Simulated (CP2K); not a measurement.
# PBE/TZV2P-MOLOPT-PBE-GTH (core potential) run of CH5FOSn (SMILES [CH3][SnH]([OH])[F])

Aim: the energy change on altering one bond length of CH5FOSn at PBE/TZV2P-MOLOPT-PBE-GTH (core potential), from 2 runs. 

Program for the calculation: CP2K 2026.2.

### Step 1. The system as given

CH5FOSn has 9 atoms, charge 0, and is taken as a singlet. SMILES: `[CH3][SnH]([OH])[F]`. The shape is that of a PBE0-D4/def2-TZVP optimisation. This is one conformer, not always the lowest.

Bond lengths: C1–Sn2 2.120 Å, Sn2–O3 1.954 Å, Sn2–F4 1.928 Å, C1–H5 1.090 Å, C1–H6 1.090 Å, C1–H7 1.090 Å, Sn2–H8 1.697 Å, O3–H9 0.960 Å. Some angles: C1–Sn2–O3 112.2°, C1–Sn2–F4 104.4°, O3–Sn2–F4 104.6°, C1–Sn2–H8 121.5°, O3–Sn2–H8 105.6°, F4–Sn2–H8 107.3°, Sn2–C1–H5 109.8°, Sn2–C1–H6 110.0°, Sn2–C1–H7 108.7°, Sn2–O3–H9 113.8°.

### Step 2. A single-point energy at PBE/TZV2P-MOLOPT-PBE-GTH (core potential)

Input file gas.inp:

```
&GLOBAL
  PROJECT gas
  RUN_TYPE ENERGY
  PRINT_LEVEL MEDIUM
&END GLOBAL

&FORCE_EVAL
  METHOD QS
  &DFT
    BASIS_SET_FILE_NAME BASIS_MOLOPT_UZH
    POTENTIAL_FILE_NAME POTENTIAL_UZH
    &QS
      METHOD GPW
      EPS_DEFAULT 1.0E-10
    &END QS
    &MGRID
      CUTOFF 400
      REL_CUTOFF 50
      NGRIDS 4
    &END MGRID
    &POISSON
      PERIODIC NONE
      POISSON_SOLVER MULTIPOLE
    &END POISSON
    &SCF
      SCF_GUESS ATOMIC
      EPS_SCF 1.0E-06
      MAX_SCF 80
      ADDED_MOS 5
      &DIAGONALIZATION
        ALGORITHM STANDARD
      &END DIAGONALIZATION
      &MIXING
        METHOD BROYDEN_MIXING
        ALPHA 0.3
        NBUFFER 8
      &END MIXING
    &END SCF
    &XC
      &XC_FUNCTIONAL PBE
      &END XC_FUNCTIONAL
    &END XC
    ! extra output
    &PRINT
      &MOMENTS
        PERIODIC F
        REFERENCE COM
        MAX_MOMENT 1
      &END MOMENTS
      &MO ON
        ENERGIES T
        OCCUPATION_NUMBERS T
        NDIGITS 6
        &EACH
          QS_SCF 0
        &END EACH
        ADD_LAST NUMERIC
      &END MO
      &HIRSHFELD OFF
      &END HIRSHFELD
    &END PRINT
  &END DFT
  ! structure
  &SUBSYS
    ! vacuum box
    &CELL
      ABC 10.5 10.5 9.8
      PERIODIC NONE
    &END CELL
    &COORD
      C     -0.348000     1.320900    -0.172600
      Sn    -0.271200    -0.757400     0.237600
      O      1.527400    -1.346400     0.725000
      F     -0.613200    -1.596000    -1.464600
      H     -1.361700     1.603400    -0.455800
      H     -0.043600     1.885400     0.708500
      H      0.329800     1.539100    -0.997600
      H     -1.308700    -1.477000     1.371800
      H      2.177700    -1.218400     0.030600
    &END COORD
    &TOPOLOGY
      &CENTER_COORDINATES
      &END CENTER_COORDINATES
    &END TOPOLOGY
    &KIND C
      BASIS_SET TZV2P-MOLOPT-PBE-GTH-q4
      POTENTIAL GTH-PBE-q4
    &END KIND
    &KIND Sn
      BASIS_SET TZV2P-MOLOPT-PBE-GTH-q14
      POTENTIAL GTH-PBE-q14
    &END KIND
    &KIND O
      BASIS_SET TZV2P-MOLOPT-PBE-GTH-q6
      POTENTIAL GTH-PBE-q6
    &END KIND
    &KIND F
      BASIS_SET TZV2P-MOLOPT-PBE-GTH-q7
      POTENTIAL GTH-PBE-q7
    &END KIND
    &KIND H
      BASIS_SET TZV2P-MOLOPT-PBE-GTH-q1
      POTENTIAL GTH-PBE-q1
    &END KIND
  &END SUBSYS
&END FORCE_EVAL
```

Run with:

```
$ OMP_NUM_THREADS=1 cp2k.psmp gas.inp > gas.out
```

Output:

```text
CP2K| version string:                                       CP2K version 2026.2
[...]
 GLOBAL| Method name                                                        CP2K
[...]
 GLOBAL| Run type                                                         ENERGY
[...]
 DFT| Spin restricted Kohn-Sham (RKS) calculation                            RKS
 DFT| Multiplicity                                                             1
[...]
 DFT| Charge                                                                   0
[...]
 FUNCTIONAL| PBE:
 QS| Method:                                                                 GPW
[...]
 QS| Density cutoff [a.u.]:                                                200.0
[...]
 QS| Relative density cutoff [a.u.]:                                        25.0
[...]
                             - Atoms:                                          9
[...]
                             - Spherical basis functions:                    198
[...]
 Number of electrons:                                                         36
[...]
     1 NoMix/Diag. 0.30E+00    1.4     1.25555487      -116.0149288086 -1.16E+02
[...]
    22 Broy./Diag. 0.30E+00    1.8     0.00000098      -116.4793395626 -9.06E-07
  *** SCF run converged in    22 steps ***
[...]
  Overlap energy of the core charge distribution:               0.00000103574192
  Self energy of the core charge distribution:               -233.61413305926112
  Core Hamiltonian energy:                                     68.61783338797112
  Hartree energy:                                              68.48329024989209
  Exchange-correlation energy:                                -19.96633117689778
  Total energy:                                              -116.47933956255379
[...]
                     Mulliken Population Analysis
 #  Atom  Element  Kind  Atomic population                           Net charge
       1     C        1          4.054219                             -0.054219
       2     Sn       2         12.899943                              1.100057
       3     O        3          6.566532                             -0.566532
       4     F        4          7.532678                             -0.532678
       5     H        5          0.995697                              0.004303
       6     H        5          1.000909                             -0.000909
       7     H        5          0.992997                              0.007003
       8     H        5          1.097004                             -0.097004
       9     H        5          0.860019                              0.139981
 # Total charge                             36.000000                 -0.000000
[...]
  Dipole moment [Debye]
    X= -0.2742356E+00 Y=  0.2813543E+01 Z=  0.8597841E+00  Total=      2.9547348
 ENERGY| Total FORCE_EVAL ( QS ) energy [hartree]           -116.479339562553790
[...]
```

Run time: 38 s. Hardware: 1 thread of Arm Neoverse V1, shared host; peak memory 1.4 GiB.

### Step 3. The distorted shape

Input file molecule.xyz:

```xyz
9

C     -0.245395     1.572492     0.338083
Sn    -0.168595    -0.505808     0.748283
O      1.630005    -1.094808     1.235683
F     -0.613200    -1.596000    -1.464600
H     -1.259095     1.854992     0.054883
H      0.059005     2.136992     1.219183
H      0.432405     1.790692    -0.486917
H     -1.206095    -1.225408     1.882483
H      2.280305    -0.966808     0.541283
```

Input file mol.inp:

```
&GLOBAL
  PROJECT_NAME mol
  RUN_TYPE ENERGY
  PRINT_LEVEL MEDIUM
&END GLOBAL
&FORCE_EVAL
  METHOD QUICKSTEP
  &DFT
    BASIS_SET_FILE_NAME BASIS_MOLOPT_UZH
    POTENTIAL_FILE_NAME POTENTIAL_UZH
    CHARGE 0
    MULTIPLICITY 1
    &QS
      METHOD GPW
      EPS_DEFAULT 1.0E-10
    &END QS
    ! plane-wave cutoff in Ry
    &MGRID
      CUTOFF 400
      REL_CUTOFF 50
      NGRIDS 4
    &END MGRID
    ! isolated system
    &POISSON
      PERIODIC NONE
      POISSON_SOLVER MULTIPOLE
    &END POISSON
    &SCF
      SCF_GUESS ATOMIC
      EPS_SCF 1.0E-06
      MAX_SCF 40
      &OT ON
        MINIMIZER DIIS
        PRECONDITIONER FULL_SINGLE_INVERSE
      &END OT
      &OUTER_SCF
        EPS_SCF 1.0E-06
        MAX_SCF 5
      &END OUTER_SCF
    &END SCF
    ! functional
    &XC
      &XC_FUNCTIONAL PBE
      &END XC_FUNCTIONAL
    &END XC
    &PRINT
      &MOMENTS
        PERIODIC F
        REFERENCE COM
        MAX_MOMENT 1
      &END MOMENTS
      &MO_CUBES
        NLUMO 3
        NHOMO -1
        WRITE_CUBE F
      &END MO_CUBES
      &HIRSHFELD OFF
      &END HIRSHFELD
    &END PRINT
  &END DFT
  &SUBSYS
    &CELL
      ABC [angstrom] 10.5 10.7 10.3
      PERIODIC NONE
    &END CELL
    &TOPOLOGY
      COORD_FILE_NAME molecule.xyz
      COORD_FILE_FORMAT XYZ
      &CENTER_COORDINATES
      &END CENTER_COORDINATES
    &END TOPOLOGY
    &KIND C
      BASIS_SET TZV2P-MOLOPT-PBE-GTH-q4
      POTENTIAL GTH-PBE-q4
    &END KIND
    &KIND Sn
      BASIS_SET TZV2P-MOLOPT-PBE-GTH-q14
      POTENTIAL GTH-PBE-q14
    &END KIND
    &KIND O
      BASIS_SET TZV2P-MOLOPT-PBE-GTH-q6
      POTENTIAL GTH-PBE-q6
    &END KIND
    &KIND F
      BASIS_SET TZV2P-MOLOPT-PBE-GTH-q7
      POTENTIAL GTH-PBE-q7
    &END KIND
    &KIND H
      BASIS_SET TZV2P-MOLOPT-PBE-GTH-q1
      POTENTIAL GTH-PBE-q1
    &END KIND
  &END SUBSYS
&END FORCE_EVAL
```

Run with:

```
$ OMP_NUM_THREADS=1 cp2k.psmp -i mol.inp -o mol.out
```

Output, shortened:

```text
CP2K| version string:                                       CP2K version 2026.2
[...]
 GLOBAL| Method name                                                        CP2K
[...]
 GLOBAL| Run type                                                         ENERGY
[...]
 DFT| Spin restricted Kohn-Sham (RKS) calculation                            RKS
 DFT| Multiplicity                                                             1
[...]
 DFT| Charge                                                                   0
[...]
 FUNCTIONAL| PBE:
 QS| Method:                                                                 GPW
[...]
 QS| Density cutoff [a.u.]:                                                200.0
[...]
 QS| Relative density cutoff [a.u.]:                                        25.0
[...]
                             - Atoms:                                          9
[...]
                             - Spherical basis functions:                    198
[...]
 Number of electrons:                                                         36
[...]
     1 OT DIIS     0.80E-01    1.8     0.11654873      -113.1811437153 -1.13E+02
[...]
     4 OT DIIS     0.80E-01    1.8     0.00000056      -116.4366674547 -7.93E-10
  *** SCF run converged in     4 steps ***
[...]
  Overlap energy of the core charge distribution:               0.00000103396861
  Self energy of the core charge distribution:               -233.61413305926112
  Core Hamiltonian energy:                                     68.27605898109697
  Hartree energy:                                              68.76300109972202
  Exchange-correlation energy:                                -19.86159551018961
  Total energy:                                              -116.43666745466314
[...]
                     Mulliken Population Analysis
 #  Atom  Element  Kind  Atomic population                           Net charge
       1     C        1          4.032841                             -0.032841
       2     Sn       2         12.944651                              1.055349
       3     O        3          6.537238                             -0.537238
       4     F        4          7.595002                             -0.595002
[...]
  Dipole moment [Debye]
    X=  0.4217424E+00 Y=  0.4188578E+01 Z=  0.3221321E+01  Total=      5.3008452
[...]
 HOMO - LUMO gap [eV] :    3.336002
 ENERGY| Total FORCE_EVAL ( QS ) energy [hartree]           -116.436667454663137
[...]
```

Run time: 82 s. Hardware: 1 thread of Arm Neoverse V1, shared host; peak memory 0.87 GiB.

### Step 4. Results

At PBE/TZV2P-MOLOPT-PBE-GTH (core potential):

```
                                                          quantity          value
                                         first shape: total energy  -116.47934 Eh
                                        first shape: dipole moment         2.95 D
                                          first shape: HOMO energy       -6.98 eV
                                          first shape: LUMO energy       -1.49 eV
                                        first shape: HOMO–LUMO gap        5.49 eV
                                     distorted shape: total energy  -116.43667 Eh
                                    distorted shape: dipole moment         5.30 D
                                      distorted shape: HOMO energy       -6.53 eV
                                      distorted shape: LUMO energy       -3.20 eV
                                    distorted shape: HOMO–LUMO gap        3.34 eV
energy change with the Sn2–F4 bond stretched from 1.928 to 2.507 Å       1.161 eV
```

What this shows: With the Sn2–F4 bond stretched from 1.928 to 2.507 Å the energy rises by 1.16 eV (27 kcal/mol). The first shape isn't relaxed at this level, so the change isn't measured from a minimum.
